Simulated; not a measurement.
# Ca3MgF8: the cell at several levels of theory

Aim: relax Ca3MgF8 (fluorite host) with PBE, r2SCAN and PBEsol and see how far the functionals disagree on the cell. This is a trial cell built on a prototype, not taken from a measured structure, and it needn't be the compound's ground state.

Program: an electronic-structure code. PAW datasets, plane waves, zero pressure. These are computed values for a spin-unpolarised cell that may be hypothetical; none is a measurement.

### 1 The system as given

Space group Cmmm (No. 65), orthorhombic; a = 7.615 Å, b = 10.769 Å, c = 3.807 Å in the conventional setting, 13.01 Å³ an atom. Near Ca stand 8 F at 2.33 Å; near F stand 3 Ca at 2.33 Å and 1 Mg at 2.33 Å; near Mg stand 8 F at 2.33 Å; near F stand 4 Ca at 2.33 Å; near F stand 2 Mg at 2.33 Å and 2 Ca at 2.33 Å.

Coordinates:

Space group Cmmm (No. 65). a = 7.615 Å, b = 10.769 Å, c = 3.807 Å, α = 90.00°, β = 90.00°, γ = 90.00°
```
atom  site  symmetry       x       y       z
  Ca    4e     ..2/m  0.2500  0.2500  0.0000
   F    8q       ..m  0.2500  0.8750  0.5000
  Mg    2c       mmm  0.5000  0.0000  0.5000
   F    4i       m2m  0.5000  0.6250  0.0000
   F    4i       m2m  0.5000  0.8750  0.0000
  Ca    2d       mmm  0.0000  0.0000  0.5000
```

### 2 Relaxing with PBE

Contents of input.yaml:

```yaml
crystal:
  lattice:
    - [3.8073591, -5.38441888, 0.0]
    - [3.8073591, 5.38441888, 0.0]
    - [0.0, 0.0, 3.8073591]
  atoms:
    - { symbol: Ca, position: [0.0, 0.5, 0.0] }
    - { symbol: F, position: [0.375, 0.125, 0.5] }
    - { symbol: F, position: [0.125, 0.375, 0.5] }
    - { symbol: Mg, position: [0.5, 0.5, 0.5] }
    - { symbol: F, position: [0.875, 0.125, 0.0] }
    - { symbol: F, position: [0.625, 0.375, 0.0] }
    - { symbol: Ca, position: [0.0, 0.0, 0.5] }
    - { symbol: F, position: [0.375, 0.625, 0.0] }
    - { symbol: F, position: [0.125, 0.875, 0.0] }
    - { symbol: Ca, position: [0.5, 0.0, 0.0] }
    - { symbol: F, position: [0.875, 0.625, 0.5] }
    - { symbol: F, position: [0.625, 0.875, 0.5] }
kpoints:
  mp_grid: { grid: [4, 4, 6] }
hamiltonian:
  xc: pbe
scf:
  occupations: { method: fermi_dirac, width: 0.02 }
relax:
  f_tol: 0.005
  cell: {}
```

Standard output:

```text
Engine: dft, x86_64-unknown-linux-gnu
Pseudopotentials: kind: paw
Pseudopotential: Ca, paw, valence charge 10, recommended cutoff 420 eV (normal), Ca.paw
Pseudopotential: F, paw, valence charge 7, recommended cutoff 420 eV (normal), F.paw
Pseudopotential: Mg, paw, valence charge 10, recommended cutoff 420 eV (normal), Mg.paw
Functional definition: PBE
  parameter kappa = 0.804
  parameter beta = 0.06672455060314922
  exchange = pbe_x(kappa = kappa, mu = beta*pi^2/3)
  correlation = pbe_c(beta = beta)
Crystal: 12 atoms, lattice volume = 156.105 Å³
Basis set: ecut = 420 eV, 3045 PW (Γ), exchange–correlation on 90×90×54 points (8 copies of the dense FFT grid, shifted against one another)
Bands: 60, of which v1, the nominal top of the filled ones, is band 48 counted from 1 (47 counted from 0)
Symmetry: 8 space group operations
Space group: Cmmm (ITA 65), of the structure as read, at distance tolerance 5.4e-5 Å
k-points: 28 of 96
Non-local potential: Ca, projectors of the file, l = 0: 3, l = 1: 2, l = 2: 2
Non-local potential: F, projectors of the file, l = 0: 2, l = 1: 2, l = 2: 1
Non-local potential: Mg, projectors of the file, l = 0: 3, l = 1: 2, l = 2: 1
PAW form: soft (Blöchl's): semilocal exchange-correlation on the pseudo side does not see the compensation charge
PAW one-centre angular grid: Ca, 110 points (default); XC on 64 Gauss nodes
PAW one-centre angular grid: F, 110 points (default); XC on 64 Gauss nodes
PAW one-centre angular grid: Mg, 110 points (default); XC on 64 Gauss nodes
Initial density: superposition of atomic densities (neutral atoms: chi_scale 0, normalization atom), corrected by the library's trained network
Initial wavefunctions: pseudopotential atomic-orbital guess
Functional: x = pbe(κ = 0.804, μ = 0.2195149727645171), c = pbe(β = 0.06672455060314922)
SCF iter   1: F=—  HF=-13863.923153 eV  |F-HF|=—  |Δ(HF+E_count)|=         —  Δρ=1.03e-3  dr2=1.55e-3  ethr=1.77e-3  ⟨swp⟩=9.6  Hψ=8704  notcnv=0  defer=3
preconditioner: auto → Resta (q_TF=auto, 2.516 Å⁻¹)  ε∞=3.3  [insulator: Δε(μ)=6.410 eV  Ē_g=17.872 eV  σ=0.020 eV  W_gap=1.00  n_scr=36 (ndim 8)  ℏωp=26.9 eV  f_vac=0.111  D(μ)=0.00/eV (n_scr^D=0)  ε∞_Penn≈3.3]
SCF iter   2: F=—  HF=-13863.924460 eV  |F-HF|=—  |Δ(HF+E_count)|=   1.31e-3  Δρ=5.38e-4  dr2=3.94e-4  ethr=1.61e-6  ⟨swp⟩=2.9  Hψ=3715  notcnv=0  defer=79
SCF iter   3: F=—  HF=-13863.925054 eV  |F-HF|=—  |Δ(HF+E_count)|=   5.94e-4  Δρ=2.51e-4  dr2=1.27e-4  ethr=4.11e-7  ⟨swp⟩=2.0  Hψ=2233  notcnv=0  defer=79
SCF iter   4: F=—  HF=-13863.924942 eV  |F-HF|=—  |Δ(HF+E_count)|=   1.11e-4  Δρ=6.96e-5  dr2=8.95e-6  ethr=1.33e-7  ⟨swp⟩=2.0  Hψ=2279  notcnv=0  defer=79
SCF iter   5: F=—  HF=-13863.926348 eV  |F-HF|=—  |Δ(HF+E_count)|=   1.41e-3  Δρ=3.78e-5  dr2=1.64e-6  ethr=9.32e-9  ⟨swp⟩=2.0  Hψ=3024  notcnv=0  defer=84
SCF iter   6: F=—  HF=-13863.926350 eV  |F-HF|=—  |Δ(HF+E_count)|=   2.38e-6  Δρ=1.29e-5  dr2=1.25e-7  ethr=1.71e-9  ⟨swp⟩=2.0  Hψ=2911  notcnv=0  defer=84
SCF iter   7: F=-13863.926350 eV  HF=-13863.926350 eV  |F-HF|=2.46e-8  |Δ(HF+E_count)|=   2.11e-7  Δρ=5.02e-6  dr2=2.94e-8  ethr=1.04e-10  ⟨swp⟩=4.0  Hψ=5620  notcnv=0
SCF 1 converged in 7 iterations: F = -13863.926350 eV  dr2 = 2.94e-8
relax step   1: F+E_penalty+E_count = -13863.92635045 eV  Δ(F+E_penalty+E_count) = +0.000e0 eV  max|allowed force component| = 8.715e-1 eV/Å  Δτ_max = 0.0000 Å  P = +1.160 GPa  Ω = 156.105 Å³  (7 SCF iters, dr2 threshold 1.00e-7 eV, accepted)
Crystal: 12 atoms, lattice volume = 157.727 Å³
Basis set: ecut = 420 eV, 3079 PW (Γ), exchange–correlation on 90×90×54 points (8 copies of the dense FFT grid, shifted against one another)
Initial density: handed on by an earlier stage of this run
Initial wavefunctions: those handed on with the density
iter 1 solved again at ethr=4.86e-5 eV; its pass at ethr=3.10e-3 eV (dr2=4.67e-2 eV) is discarded
SCF iter   1: F=—  HF=-13864.174719 eV  |F-HF|=—  |Δ(HF+E_count)|=         —  Δρ=9.04e-3  dr2=4.52e-2  ethr=4.86e-5  ⟨swp⟩=3.1  Hψ=7598  notcnv=0
preconditioner: auto → Resta (q_TF=auto, 2.512 Å⁻¹)  ε∞=3.3  [insulator: Δε(μ)=6.553 eV  Ē_g=17.750 eV  σ=0.020 eV  W_gap=1.00  n_scr=36 (ndim 8)  ℏωp=26.8 eV  f_vac=0.116  D(μ)=0.00/eV (n_scr^D=0)  ε∞_Penn≈3.3]
SCF iter   2: F=—  HF=-13864.167083 eV  |F-HF|=—  |Δ(HF+E_count)|=   7.64e-3  Δρ=4.59e-3  dr2=1.21e-2  ethr=4.71e-5  ⟨swp⟩=3.2  Hψ=2604  notcnv=0
SCF iter   3: F=—  HF=-13864.165194 eV  |F-HF|=—  |Δ(HF+E_count)|=   1.89e-3  Δρ=1.01e-3  dr2=1.40e-3  ethr=1.26e-5  ⟨swp⟩=3.4  Hψ=3116  notcnv=0
SCF iter   4: F=—  HF=-13864.164537 eV  |F-HF|=—  |Δ(HF+E_count)|=   6.56e-4  Δρ=4.06e-4  dr2=2.46e-4  ethr=1.46e-6  ⟨swp⟩=2.0  Hψ=2820  notcnv=0
SCF iter   5: F=—  HF=-13864.165133 eV  |F-HF|=—  |Δ(HF+E_count)|=   5.95e-4  Δρ=1.02e-4  dr2=1.77e-5  ethr=2.56e-7  ⟨swp⟩=2.0  Hψ=2665  notcnv=0
SCF iter   6: F=—  HF=-13864.165133 eV  |F-HF|=—  |Δ(HF+E_count)|=   4.47e-7  Δρ=3.80e-5  dr2=1.54e-6  ethr=1.84e-8  ⟨swp⟩=2.0  Hψ=2726  notcnv=0
SCF iter   7: F=-13864.165133 eV  HF=-13864.165133 eV  |F-HF|=7.95e-8  |Δ(HF+E_count)|=   1.47e-7  Δρ=1.63e-5  dr2=2.56e-7  ethr=1.25e-9  ⟨swp⟩=4.0  Hψ=5612  notcnv=0
SCF 2 converged in 7 iterations: F = -13864.165133 eV  dr2 = 2.56e-7
relax step   2: F+E_penalty+E_count = -13864.16513306 eV  Δ(F+E_penalty+E_count) = -2.388e-1 eV  max|allowed force component| = 1.794e-1 eV/Å  Δτ_max = 0.0986 Å  P = -0.573 GPa  Ω = 157.727 Å³  energy of the carried Pulay correction = -6.044e-3 eV  (7 SCF iters, dr2 threshold 1.20e-6 eV, accepted)
Crystal: 12 atoms, lattice volume = 156.805 Å³
Basis set: ecut = 420 eV, 3059 PW (Γ), exchange–correlation on 90×90×54 points (8 copies of the dense FFT grid, shifted against one another)
iter 1 solved again at ethr=3.16e-6 eV; its pass at ethr=3.10e-3 eV (dr2=3.04e-3 eV) is discarded
SCF iter   1: F=—  HF=-13864.182435 eV  |F-HF|=—  |Δ(HF+E_count)|=         —  Δρ=2.41e-3  dr2=3.02e-3  ethr=3.16e-6  ⟨swp⟩=3.5  Hψ=8837  notcnv=0
preconditioner: auto → Resta (q_TF=auto, 2.514 Å⁻¹)  ε∞=3.3  [insulator: Δε(μ)=6.521 eV  Ē_g=17.699 eV  σ=0.020 eV  W_gap=1.00  n_scr=36 (ndim 8)  ℏωp=26.9 eV  f_vac=0.113  D(μ)=0.00/eV (n_scr^D=0)  ε∞_Penn≈3.3]
SCF iter   2: F=—  HF=-13864.182246 eV  |F-HF|=—  |Δ(HF+E_count)|=   1.89e-4  Δρ=1.23e-3  dr2=7.85e-4  ethr=3.15e-6  ⟨swp⟩=2.9  Hψ=2765  notcnv=0
SCF iter   3: F=—  HF=-13864.182294 eV  |F-HF|=—  |Δ(HF+E_count)|=   4.81e-5  Δρ=3.32e-4  dr2=1.20e-4  ethr=8.18e-7  ⟨swp⟩=2.1  Hψ=3056  notcnv=0
SCF iter   4: F=—  HF=-13864.182272 eV  |F-HF|=—  |Δ(HF+E_count)|=   2.20e-5  Δρ=9.60e-5  dr2=1.61e-5  ethr=1.25e-7  ⟨swp⟩=2.1  Hψ=2661  notcnv=0
SCF iter   5: F=-13864.182272 eV  HF=-13864.182272 eV  |F-HF|=3.43e-7  |Δ(HF+E_count)|=   3.94e-7  Δρ=1.88e-5  dr2=9.28e-7  ethr=1.25e-9  ⟨swp⟩=3.0  Hψ=6827  notcnv=0
SCF 3 converged in 5 iterations: F = -13864.182272 eV  dr2 = 9.28e-7
relax step   3: F+E_penalty+E_count = -13864.18227202 eV  Δ(F+E_penalty+E_count) = -1.714e-2 eV  max|allowed force component| = 4.498e-2 eV/Å  Δτ_max = 0.0276 Å  P = -0.114 GPa  Ω = 156.805 Å³  energy of the carried Pulay correction = -2.618e-3 eV  (5 SCF iters, dr2 threshold 1.20e-6 eV, accepted)
[... 10 lines left out ...]
relax step   4: F+E_penalty+E_count = -13864.18532911 eV  Δ(F+E_penalty+E_count) = -3.057e-3 eV  max|allowed force component| = 3.379e-2 eV/Å  Δτ_max = 0.0054 Å  P = +0.032 GPa  Ω = 156.558 Å³  energy of the carried Pulay correction = -1.696e-3 eV  (5 SCF iters, dr2 threshold 4.73e-7 eV, accepted)
[... 10 lines left out ...]
relax step   5: F+E_penalty+E_count = -13864.18642104 eV  Δ(F+E_penalty+E_count) = -1.092e-3 eV  max|allowed force component| = 1.158e-2 eV/Å  Δτ_max = 0.0056 Å  P = +0.054 GPa  Ω = 156.528 Å³  energy of the carried Pulay correction = -1.584e-3 eV  (5 SCF iters, dr2 threshold 1.45e-7 eV, accepted)
[... 9 lines left out ...]
relax step   6: F+E_penalty+E_count = -13864.18632143 eV  Δ(F+E_penalty+E_count) = +9.961e-5 eV  max|allowed force component| = 2.459e-3 eV/Å  Δτ_max = 0.0009 Å  P = -0.005 GPa  Ω = 156.633 Å³  energy of the carried Pulay correction = -1.974e-3 eV  (5 SCF iters, dr2 threshold 5.81e-8 eV, accepted)
[... 11 lines left out ...]
relax step   7: F+E_penalty+E_count = -13864.18876280 eV  Δ(F+E_penalty+E_count) = -2.441e-3 eV  max|allowed force component| = 2.436e-3 eV/Å  Δτ_max = 0.0000 Å  P = +0.030 GPa  Ω = 156.633 Å³  stress off target by 1.04e-1 GPa  SCF on the basis re-selected at this cell (its energy is not comparable with the rows above)  (7 SCF iters)
[... 10 lines left out ...]
relax step   8: F+E_penalty+E_count = -13864.18867932 eV  Δ(F+E_penalty+E_count) = +8.348e-5 eV  max|allowed force component| = 4.363e-4 eV/Å  Δτ_max = 0.0010 Å  P = +0.005 GPa  Ω = 156.685 Å³  energy of the carried Pulay correction = -1.977e-4 eV  (5 SCF iters, dr2 threshold 2.68e-8 eV, accepted)
iter 1 solved again at ethr=9.16e-8 eV; its pass at ethr=3.10e-3 eV (dr2=8.80e-5 eV) is discarded
SCF iter   1: F=—  HF=-13864.188663 eV  |F-HF|=—  |Δ(HF+E_count)|=         —  Δρ=2.84e-5  dr2=4.90e-7  ethr=9.16e-8  ⟨swp⟩=3.3  Hψ=13570  notcnv=0
preconditioner: auto → Resta (q_TF=auto, 2.514 Å⁻¹)  ε∞=3.3  [insulator: Δε(μ)=6.531 eV  Ē_g=17.708 eV  σ=0.020 eV  W_gap=1.00  n_scr=36 (ndim 8)  ℏωp=26.9 eV  f_vac=0.112  D(μ)=0.00/eV (n_scr^D=0)  ε∞_Penn≈3.3]
SCF iter   2: F=—  HF=-13864.188919 eV  |F-HF|=—  |Δ(HF+E_count)|=   2.56e-4  Δρ=1.57e-5  dr2=1.54e-7  ethr=5.10e-10  ⟨swp⟩=3.2  Hψ=4089  notcnv=0
SCF iter   3: F=—  HF=-13864.188919 eV  |F-HF|=—  |Δ(HF+E_count)|=   2.56e-8  Δρ=9.21e-6  dr2=3.99e-8  ethr=1.60e-10  ⟨swp⟩=2.0  Hψ=2735  notcnv=0
SCF iter   4: F=—  HF=-13864.188919 eV  |F-HF|=—  |Δ(HF+E_count)|=   5.70e-8  Δρ=3.21e-6  dr2=7.49e-9  ethr=4.15e-11  ⟨swp⟩=2.1  Hψ=2670  notcnv=0
SCF iter   5: F=—  HF=-13864.188919 eV  |F-HF|=—  |Δ(HF+E_count)|=   5.64e-9  Δρ=4.79e-7  dr2=2.90e-10  ethr=7.80e-12  ⟨swp⟩=2.0  Hψ=2828  notcnv=0
SCF iter   6: F=-13864.188919 eV  HF=-13864.188919 eV  |F-HF|=2.18e-11  |Δ(HF+E_count)|=  2.93e-10  Δρ=1.93e-7  dr2=5.23e-11  ethr=1.00e-12  ⟨swp⟩=5.5  Hψ=6433  notcnv=0
SCF 9 converged in 6 iterations: F = -13864.188919 eV  dr2 = 5.23e-11
relax step   9: F+E_penalty+E_count = -13864.18891889 eV  Δ(F+E_penalty+E_count) = -2.396e-4 eV  max|allowed force component| = 4.559e-4 eV/Å  Δτ_max = 0.0000 Å  P = +0.006 GPa  Ω = 156.685 Å³  stress off target by 2.46e-2 GPa  SCF on the basis re-selected at this cell (its energy is not comparable with the rows above)  (6 SCF iters)
basis re-selected at this cell: Δ(F+E_penalty+E_count) = -2.396e-4 eV, ΔP = +0.001 GPa vs the last step (what re-selecting the basis moved, of the pressure what is left beyond the Pulay correction that the steps carried, after the strain that the cell walked since its last selection, with what the two solves' SCF thresholds leave and, on support functions, any second-order correction that the steps lacked; it is no measure of the basis error at this ecutwfc). This SCF's stress stands 2.46e-2 GPa from its target on what of the cell is left free (relax.cell.stress_tol is 5.00e-2 GPa) and its largest allowed force component is 4.56e-4 eV/Å (relax.f_tol is 5.00e-3 eV/Å): within both
SCF converged after 6 iterations
Free energy (F): -13864.188919 eV
Harris-Foulkes:  -13864.188919 eV  (|F-HF|=2.18e-11)
Internal energy: -13864.188919 eV  (E = F + TS)
E sigma→0 (E₀):  -13864.188919 eV
Fermi energy:    6.670158 eV
--- Per-component energies (eV) ---
  E_band       = -970.978157
  E_kinetic    = 2572.628753
  E_local      = -8007.863524  (includes V_loc(G=0)·N_el)
  E_nonlocal   = 871.865294
  E_hartree    = 2862.098439
  E_xc         = -1086.678706
  E_vxc        = -1378.972779  (∫ρ·V_xc dr)
  E_paw        = -4473.227530  (= ΣΔE_a)
  E_vpaw       = -752.849446  (= ΣTr[D̂ρ^β])
  E_aug_tail   = 0.016557  (compensation charges beyond the density's cutoff)
  E_ewald      = -6603.028200
  E_smearing   = -0.000000  (= −TS)
  E_closure    = 0.000000  (closes the sum)
  Σ components = -13864.188919   (vs F -13864.188919, Δ=0.00e0)
--- Forces (eV/Å), atoms counted from 1 ---
  atom   1  Ca     0.00000000    -0.00000000     0.00000000
  atom   2  F     -0.00000524    -0.00021326     0.00000000
  atom   3  F     -0.00000524     0.00021326     0.00000000
  atom   4  Mg    -0.00000000     0.00000000     0.00000000
  atom   5  F      0.00000000     0.00010725     0.00000000
  atom   6  F      0.00000000    -0.00045592     0.00000000
  atom   7  Ca    -0.00000000     0.00000000     0.00000000
  atom   8  F      0.00000000     0.00045592     0.00000000
  atom   9  F      0.00000000    -0.00010725     0.00000000
  atom  10  Ca     0.00000000     0.00000000     0.00000000
  atom  11  F      0.00000524    -0.00021326     0.00000000
  atom  12  F      0.00000524     0.00021326     0.00000000
  max |Σ_I F_I| component: 1.36e-19 eV/Å
--- Stress (GPa, compression-positive) ---
       -0.010227       0.000000       0.000000
        0.000000       0.004546       0.000000
        0.000000       0.000000       0.024561
  P = ⅓ Tr σ = 0.0063 GPa (0.063 kbar)
--- Band table (eV; the first three rows and the last of 28) ---
  k-point 0: bands = ["-68.7756", "-35.5345", "-35.5269", "-35.5261", "-33.1165", "-32.8661", "-32.8533", "-17.3544", "-17.0175", "-16.8401", "-16.7033", "-16.6896", "-16.4290", "-16.0685", "-15.8513", "-14.1400", "-14.0347", "-14.0068", "-13.8925", "-13.8811", "-13.8748", "-13.5733", "-13.4337", "-13.3305", "0.1884", "0.8866", "0.9462", "0.9607", "1.2101", "1.2287", "1.5087", "1.5854", "1.6555", "1.6678", "1.7338", "1.7356", "1.7744", "1.9537", "1.9658", "2.1363", "2.1755", "2.3415", "2.9200", "2.9284", "2.9733", "3.0007", "3.0995", "3.3787", "9.9292", "11.3825", "12.2056", "12.2155", "12.4928", "12.6115", "12.6913", "13.0250", "13.0638", "13.2116", "13.7243", "13.8411"]
  k-point 1: bands = ["-68.7756", "-35.5344", "-35.5269", "-35.5268", "-33.1132", "-32.8636", "-32.8505", "-17.2977", "-17.0777", "-16.8053", "-16.7536", "-16.6614", "-16.5139", "-16.1105", "-15.9047", "-14.0523", "-14.0351", "-13.9968", "-13.8935", "-13.7994", "-13.7819", "-13.6335", "-13.4458", "-13.3921", "0.3012", "0.8350", "1.0094", "1.0227", "1.1370", "1.2200", "1.2492", "1.2746", "1.2960", "1.5845", "1.7513", "1.9071", "1.9268", "2.0905", "2.2186", "2.2297", "2.3022", "2.4872", "2.8377", "2.9217", "2.9263", "2.9427", "3.1027", "3.3512", "10.4072", "11.5286", "12.0414", "12.0784", "12.2888", "12.7051", "12.7967", "12.8092", "13.1128", "13.1976", "13.5132", "13.5579"]
  k-point 2: bands = ["-68.7756", "-35.5341", "-35.5283", "-35.5268", "-33.1065", "-32.8586", "-32.8450", "-17.2014", "-17.1735", "-16.8739", "-16.7321", "-16.6688", "-16.5439", "-16.1664", "-16.0583", "-14.0778", "-13.9688", "-13.8961", "-13.8446", "-13.7648", "-13.6487", "-13.6109", "-13.5335", "-13.4582", "0.4303", "0.6909", "0.7511", "0.9657", "1.0002", "1.0912", "1.1948", "1.4650", "1.5046", "1.5478", "1.7825", "1.8837", "1.9676", "2.0660", "2.1089", "2.2771", "2.3041", "2.4155", "2.9239", "2.9307", "3.0838", "3.0868", "3.1529", "3.3055", "11.4176", "11.5859", "11.8707", "11.8832", "12.4350", "12.5642", "12.9072", "13.0312", "13.1552", "13.1562", "13.1718", "13.2221"]
  k-point 27: bands = ["-68.7755", "-35.5340", "-35.5290", "-35.5268", "-33.1031", "-32.8560", "-32.8422", "-17.4853", "-17.0305", "-16.8208", "-16.8103", "-16.5512", "-16.4325", "-16.3284", "-15.9295", "-14.1343", "-14.0621", "-14.0534", "-13.9367", "-13.8480", "-13.5800", "-13.5061", "-13.4428", "-13.3080", "0.0136", "0.3674", "1.0390", "1.1708", "1.2716", "1.4033", "1.4432", "1.5337", "1.5354", "1.5919", "1.6730", "1.7297", "1.7424", "1.8874", "2.1062", "2.2258", "2.2471", "2.3035", "2.8517", "2.9867", "3.0097", "3.0788", "3.3158", "3.3979", "11.0111", "11.5795", "12.4940", "12.5403", "12.6423", "12.7847", "12.8703", "12.8855", "13.1377", "13.4836", "13.6517", "13.8357"]
--- Relaxed structure (7 steps of the walk, 7 accepted, 2 SCFs on fresh bases) ---
  F+E_penalty+E_count = -13864.18891889 eV   max|allowed force component| = 4.559e-4 eV/Å   (the final SCF, on the basis selected at the relaxed cell)
  cell:  # Å, volume = 156.6846 Å³
    - [3.7805470251068725, -5.396120020513721, 0.0]
    - [3.7805470251068725, 5.396120020513721, 0.0]
    - [0.0, 0.0, 3.840255442575162]
  atoms:
    - { symbol: Ca, position: [0.0, 0.5, 0.0] }
    - { symbol: F, position: [0.38519063730638375, 0.14369259488273495, 0.49999999999999994] }
    - { symbol: F, position: [0.14369259488273495, 0.38519063730638375, 0.49999999999999994] }
    - { symbol: Mg, position: [0.5, 0.5, 0.49999999999999994] }
    - { symbol: F, position: [0.8746399842010355, 0.12536001579896455, 0.0] }
    - { symbol: F, position: [0.6168035245902365, 0.38319647540976354, 0.0] }
    - { symbol: Ca, position: [6.956262331807902e-20, 1.5866841884100417e-20, 0.49999999999999994] }
    - { symbol: F, position: [0.38319647540976354, 0.6168035245902365, 0.0] }
    - { symbol: F, position: [0.12536001579896455, 0.8746399842010355, 0.0] }
    - { symbol: Ca, position: [0.5, 0.0, 0.0] }
    - { symbol: F, position: [0.8563074051172653, 0.6148093626936165, 0.49999999999999994] }
    - { symbol: F, position: [0.6148093626936165, 0.8563074051172653, 0.49999999999999994] }
```

It took 26 s on 1 × NVIDIA H100 80GB HBM3 with 2 threads of AMD EPYC 7R13 (Zen 3), shared host; peak host memory 1.2 GiB.

The steps:

```
step  energy change (meV/atom)  largest force (eV/Å)  pressure (GPa)  volume (Å³/atom)
   1                       0.0                0.8715            1.16            13.009
   2                     -19.9                0.1794           -0.57            13.144
   3                     -21.3                0.0450           -0.11            13.067
   4                     -21.6                0.0338            0.03            13.047
   5                     -21.7                0.0116            0.05            13.044
   6                     -21.7                0.0025            0.00            13.053
   7                     -21.9                0.0024            0.03            13.053
   8                     -21.9                0.0004            0.00            13.057
   9                     -21.9                0.0005            0.01            13.057
```

Step 7 solves the same cell on a plane-wave basis chosen anew, so the energy can jump there without a move.

The table lists every geometry solved, with passes on a fresh basis, whose energies don't compare exactly with the rows above.

|  | before | after | change |
| --- | --- | --- | --- |
| a (Å) | 7.615 | 7.561 | -0.70 % |
| b (Å) | 10.769 | 10.792 | +0.22 % |
| c (Å) | 3.807 | 3.840 | +0.86 % |
| volume (Å³/atom) | 13.009 | 13.057 | +0.37 % |
| shortest distance (Å) | 2.332 | 2.207 | -5.34 % |
| space group | Cmmm | Cmmm | same |

(Continued in part 2 of 3.)
